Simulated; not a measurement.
# TaPbSe3: a trial structure relaxed, part 2 of 2

Where does TaPbSe3 go from the start given, cubic perovskite type (Pm-3m, No. 221)?

DFT r2SCAN, scalar-relativistic, plane waves, PAW.

## (4) Relaxing cell and atoms

input.yaml

```yaml
crystal:
  lattice:
    - [5.2709876681, 0.0, 0.0]
    - [0.0, 5.2709876681, 0.0]
    - [0.0, 0.0, 5.2709876681]
  atoms:
    - { symbol: Ta, position: [0.0, 0.0, 0.0], spin: 2.89 }
    - { symbol: Pb, position: [0.5, 0.5, 0.5] }
    - { symbol: Se, position: [0.0, 0.5, 0.5], spin: -0.24 }
    - { symbol: Se, position: [0.5, 0.0, 0.5], spin: -0.24 }
    - { symbol: Se, position: [0.5, 0.5, 0.0], spin: -0.24 }
basis:
  ecutwfc: 500
kpoints:
  mp_grid: { grid: [8, 8, 8] }
hamiltonian:
  xc: r2scan
scf:
  occupations: { method: gaussian, width: 0.1 }
output:
  forces: true
  stress: true
  eigenvalues: true
  populations: true
magnetization:
  spin_polarized: true
relax:
  adjacent_minimum: "off"
  f_tol: 0.01
  max_steps: 80
  cell: { stress_tol: 0.05 }
```

Launch:

```
> dft run input.yaml --threads 1 --pin off --max-ram 2560MiB --backend cpu --events-out ev --progress --plain --runs-dir out
```

Standard output, shortened:

```text
Warning: RAYON_NUM_THREADS=1 ignored (pool sized by the plan → 1); use --threads N
[...]
Pseudopotentials: kind: paw
Pseudopotential: Ta, paw, valence charge 13, recommended cutoff 500 eV (meta_gga), Ta.paw
Pseudopotential: Pb, paw, valence charge 14, recommended cutoff 500 eV (meta_gga), Pb.paw
Pseudopotential: Se, paw, valence charge 16, recommended cutoff 500 eV (meta_gga), Se.paw
Functional definition: r2SCAN
[...]
Crystal: 5 atoms, lattice volume = 146.445 Å³
Basis set: ecut = 500 eV, 3743 PW (Γ), exchange–correlation on 160×160×160 points (64 copies of the dense FFT grid, shifted against one another)
Bands: 48, of which v1, the nominal top of the filled ones, is band 38 counted from 1 (37 counted from 0)
Symmetry: 48 space group operations
Space group: Pm-3m (ITA 221), of the structure as read, at distance tolerance 5.3e-5 Å
[...]
--- Relaxed structure (2 steps of the walk, 2 accepted, 1 SCFs on fresh bases) ---
  F+E_penalty+E_count = -38293.69851253 eV   max|allowed force component| = 4.007e-29 eV/Å   (the final SCF, on the basis selected at the relaxed cell)
  cell:  # Å, volume = 147.0636 Å³
    - [5.278392597713354, 0.0, 0.0]
    - [1.2839532962581572e-34, 5.278392597713354, -3.209883240645393e-35]
    - [0.0, -3.209883240645393e-35, 5.278392597713354]
  atoms:
    - { symbol: Ta, position: [-1.4843689440642242e-36, 1.9030371077746466e-37, 0.0] }
    - { symbol: Pb, position: [0.5, 0.5, 0.5] }
    - { symbol: Se, position: [8.94427440654084e-37, 0.5, 0.5] }
    - { symbol: Se, position: [0.5, 9.51518553887323e-38, 0.5] }
    - { symbol: Se, position: [0.5, 0.5, 4.757592769436599e-38] }
--- Löwdin populations: 5 sites ---
  site symbol       q [e]    m [muB]
     0     Ta     12.1520     3.1707
     1     Pb     13.3714     0.0319
     2     Se     16.3968    -0.3328
     3     Se     16.3968    -0.3328
     4     Se     16.3968    -0.3328
  spilling = 0.003815 (of n_electrons = 75.000000)
```

Wall time 5.1 min (1 thread of Arm Neoverse V1, shared host); peak memory 1 GiB.

Relaxation path:

```
step  energy from step 1 (eV/cell)  largest force component (eV/Å)  pressure (GPa)  volume (Å³)
   1                        0.0000                          0.0000            0.18       146.45
   2                       -0.0003                          0.0000           -0.02       147.06
   3                       -0.0003                          0.0000           -0.02       147.06
```

Step 1 is the start. Step 3 repeats the geometry before it on a plane-wave basis chosen anew for that cell, so its energy need not be comparable with the rows above.

|  | before | after | change |
| --- | --- | --- | --- |
| a (Å) | 5.271 | 5.278 | +0.1 % |
| b (Å) | 5.271 | 5.278 | +0.1 % |
| c (Å) | 5.271 | 5.278 | +0.1 % |
| volume (Å³/atom) | 29.29 | 29.41 | +0.4 % |
| shortest distance (Å) | 2.635 | 2.639 | +0.1 % |
| space group (0.01 Å) | Pm-3m | Pm-3m | same |

The run keeps the 48 symmetry operations of the start, so it could not have lowered the symmetry.

Per atom:

| atom | moment in the atom's sphere (μB) | Löwdin electrons |
| --- | --- | --- |
| Ta1 | 2.66 | 12.15 |
| Pb2 | 0.01 | 13.37 |
| Se3 | -0.21 | 16.40 |
| Se4 | -0.21 | 16.40 |
| Se5 | -0.21 | 16.40 |

The Löwdin counts miss 0.29 of the 75 electrons, which the atomic orbitals do not span, so they are no charges.

## (5) Results

What follows sums up all 2 parts. Changes of volume or cell count from the first structure of part 1.

Formation energies count from the elements, computed with the same settings in runs not shown here.

| quantity | value |
| --- | --- |
| cell | a = 5.278 Å, b = 5.278 Å, c = 5.278 Å, α = 90.00°, β = 90.00°, γ = 90.00° |
| space group | Pm-3m (No. 221) |
| volume | 29.41 Å³/atom |
| gap on the mesh | none (metal) |
| formation energy from the elements | +1.173 eV/atom |
| largest moment | 2.66 μB |

**Reading.** The space group stayed Pm-3m, and from the first guess the volume went from 23.87 to 29.41 Å³/atom. The formation energy of +1.17 eV/atom is positive, so the elements lie lower than this structure; another structure of the compound can lie lower. The magnetic state reached may not be the lowest one. Spin-orbit coupling is left out for Pb, Ta. An odd count of electrons in a cell without spin polarisation forces a partly filled band, so those cells are metals by count; spin or a larger cell could change that.
